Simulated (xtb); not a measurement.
# GeSiNH5F (SMILES F[SiH][NH][GeH3]): GFN2-xTB

What is the vertical ionisation energy of GeSiNH5F at GFN2-xTB? 

The results are computed with xtb 6.7.1 later snapshot.

## 1. The molecule

GeSiNH5F: 9 atoms, total charge 0, spin state doublet. SMILES: `F[SiH][NH][GeH3]`. Geometry: a GFN2-xTB relaxation, a rough one for these elements and not checked as a minimum. This is one conformer, not always the lowest.

Bond lengths: F1–Si2 1.629 Å, Si2–N3 1.726 Å, N3–Ge4 1.810 Å, Si2–H5 1.458 Å, N3–H6 1.008 Å, Ge4–H7 1.494 Å, Ge4–H8 1.493 Å, Ge4–H9 1.501 Å. Some angles: F1–Si2–N3 102.3°, Si2–N3–Ge4 120.2°, F1–Si2–H5 103.6°, N3–Si2–H5 109.8°, Si2–N3–H6 115.8°, Ge4–N3–H6 118.8°, N3–Ge4–H7 107.8°, N3–Ge4–H8 105.9°, N3–Ge4–H9 111.7°, H7–Ge4–H8 111.8°.

## 2. Energy and one-electron properties at GFN2-xTB

Input file input.inp:

```
$chrg 0
$spin 1
$cube
   step=0.35
$write
   density=true
   spin density=true
$end
```

Input file coord:

```
$coord
     -2.654762848919      1.876252377357      4.486909018528  f
     -2.555476638331      0.141937329221      1.946304524797  si
      0.386373403441      0.856858516689      0.731909825329  n
      1.371147481506     -0.453572064433     -2.270487041477  ge
     -2.562109577029     -2.434912111580      2.920892979050  h
      1.140638688824      2.510501156565      1.303778745163  h
      4.107092964739      0.149496233719     -2.617308477129  h
      0.925531164058     -3.233321399235     -2.081533326275  h
     -0.158434638289      0.586759961696     -4.420466247986  h
$end
```

The run is started by

```console
$ xtb coord -I input.inp --sp --gfn2 | tee xtb.out
```

Log:

```text
* xtb version 6.7.1
[...]
          :  # basis functions                  33          :
[...]
          :  # electrons                        25          :
[...]
          :  Hamiltonian                  GFN2-xTB          :
[...]
          :  net charge                          0          :
          :  unpaired electrons                  1          :
[...]
   *** convergence criteria satisfied after 13 iterations ***
[...]
         ::                     SUMMARY                     ::
         :::::::::::::::::::::::::::::::::::::::::::::::::::::
         :: total energy             -13.883286098985 Eh    ::
         :: gradient norm              0.000623347332 Eh/a0 ::
         :: HOMO-LUMO gap              3.584560704179 eV    ::
         ::.................................................::
         :: SCC energy               -13.964459441040 Eh    ::
         :: -> isotropic ES            0.030943318808 Eh    ::
         :: -> anisotropic ES         -0.002855246487 Eh    ::
         :: -> anisotropic XC          0.000372399953 Eh    ::
         :: -> dispersion             -0.005471427610 Eh    ::
         :: repulsion energy           0.081173342056 Eh    ::
         :: add. restraining           0.000000000000 Eh    ::
         :: total charge               0.000000000000 e     ::
         :::::::::::::::::::::::::::::::::::::::::::::::::::::
[...]
        13        1.0000           -0.3049585              -8.2983 (HOMO)
        14                         -0.1732283              -4.7138 (LUMO)
[...]
     #   Z          covCN         q      C6AA      α(0)
     1   9          0.705    -0.292    12.240     4.131
     2  14          2.638     0.489   175.628    29.100
     3   7          2.514    -0.386    30.029     8.138
     4  32          3.843     0.147   168.633    23.305
     5   1          0.920    -0.032     3.674     2.998
     6   1          0.862     0.165     1.301     1.787
     7   1          0.939    -0.019     3.401     2.883
     8   1          0.939    -0.037     3.788     3.043
     9   1          0.938    -0.036     3.760     3.032
[...]
molecular dipole:
                 x           y           z       tot (Debye)
 q only:       -0.258      -0.287      -0.566
   full:        0.193      -0.212      -0.612       1.717
molecular quadrupole (traceless):
[...]
          | TOTAL ENERGY              -13.883286098985 Eh   |
          | GRADIENT NORM               0.000623347332 Eh/α |
          | HOMO-LUMO GAP               3.584560704179 eV   |
           -------------------------------------------------
[...]
```

Standard error:

```text
normal termination of xtb
```

Wall time 0.56 s (1 thread of Arm Neoverse V2, shared host).

Atomic charges (e):

```tsv
atom	Mulliken
F1	-0.292
Si2	+0.489
N3	-0.386
Ge4	+0.147
H5	-0.032
H6	+0.165
H7	-0.019
H8	-0.037
H9	-0.036
```

## 3. The singlet cation

Input file input.inp:

```
$cube
   step=0.4
$write
   density=true
   spin density=true
$end
```

coord is that of step 2.

The run is started by

```console
$ xtb coord -c 1 --input input.inp --gfn 2 > out.txt 2> xtb.err
```

Log:

```text
* xtb version 6.7.1
[...]
          :  # basis functions                  33          :
[...]
          :  # electrons                        24          :
[...]
          :  Hamiltonian                  GFN2-xTB          :
[...]
          :  net charge                          1          :
          :  unpaired electrons                  0          :
[...]
   *** convergence criteria satisfied after 19 iterations ***
[...]
         ::                     SUMMARY                     ::
         :::::::::::::::::::::::::::::::::::::::::::::::::::::
         :: total energy             -13.456477171453 Eh    ::
         :: gradient norm              0.107210274825 Eh/a0 ::
         :: HOMO-LUMO gap              1.492884569876 eV    ::
         ::.................................................::
         :: SCC energy               -13.537650513509 Eh    ::
         :: -> isotropic ES            0.125948934292 Eh    ::
         :: -> anisotropic ES         -0.005353310159 Eh    ::
         :: -> anisotropic XC          0.001688040686 Eh    ::
         :: -> dispersion             -0.004435092262 Eh    ::
         :: repulsion energy           0.081173342056 Eh    ::
         :: add. restraining           0.000000000000 Eh    ::
         :: total charge               1.000000000000 e     ::
         :::::::::::::::::::::::::::::::::::::::::::::::::::::
[...]
        12        2.0000           -0.6034484             -16.4207 (HOMO)
        13                         -0.5485859             -14.9278 (LUMO)
[...]
     #   Z          covCN         q      C6AA      α(0)
     1   9          0.705    -0.161    10.851     3.890
     2  14          2.638     0.689   167.104    28.385
     3   7          2.514    -0.268    26.989     7.715
     4  32          3.843     0.137   168.851    23.320
     5   1          0.920     0.165     1.293     1.778
     6   1          0.862     0.260     0.847     1.441
     7   1          0.939     0.082     1.955     2.186
     8   1          0.939     0.043     2.410     2.427
     9   1          0.938     0.053     2.276     2.359
[...]
molecular dipole:
                 x           y           z       tot (Debye)
 q only:       -1.009      -0.342       0.393
   full:       -1.745      -0.141       0.373       4.549
molecular quadrupole (traceless):
[...]
          | TOTAL ENERGY              -13.456477171453 Eh   |
          | GRADIENT NORM               0.107210274825 Eh/α |
          | HOMO-LUMO GAP               1.492884569876 eV   |
           -------------------------------------------------
[...]
```

Standard error:

```text
normal termination of xtb
```

It took 0.29 s on 1 thread of Arm Neoverse V2, shared host.

Atomic charges (e):

```tsv
atom	Mulliken
F1	-0.161
Si2	+0.689
N3	-0.268
Ge4	+0.137
H5	+0.165
H6	+0.260
H7	+0.082
H8	+0.043
H9	+0.053
```

## 4. Summary of results

At GFN2-xTB:

| quantity | value |
| --- | --- |
| doublet GeSiNH5F: total energy | -13.88329 Eh |
| doublet GeSiNH5F: dipole moment | 1.72 D |
| doublet GeSiNH5F: HOMO energy (partly filled) | -8.30 eV |
| doublet GeSiNH5F: LUMO energy | -4.71 eV |
| doublet GeSiNH5F: dispersion energy | -14.37 kJ/mol |
| doublet GeSiNH5F: mean polarisability (D4 model) | 78.4 bohr³ |
| singlet cation: total energy | -13.45648 Eh |
| singlet cation: HOMO energy | -16.42 eV |
| singlet cation: LUMO energy | -14.93 eV |
| singlet cation: HOMO–LUMO gap | 1.49 eV |
| singlet cation: dispersion energy | -11.64 kJ/mol |
| singlet cation: mean polarisability (D4 model) | 73.5 bohr³ |
| vertical ionisation energy (to the singlet cation) | 11.614 eV |

**Reading.** Removing an electron at fixed nuclei costs 11.61 eV (1121 kJ/mol). Only the singlet of the ionised species was computed; a triplet could lie lower. xTB total energies overstate such differences by several eV unless an empirical shift is taken off; none is applied here. Mulliken charges (doublet GeSiNH5F) run from -0.39 on N3 to +0.49 on Si2.
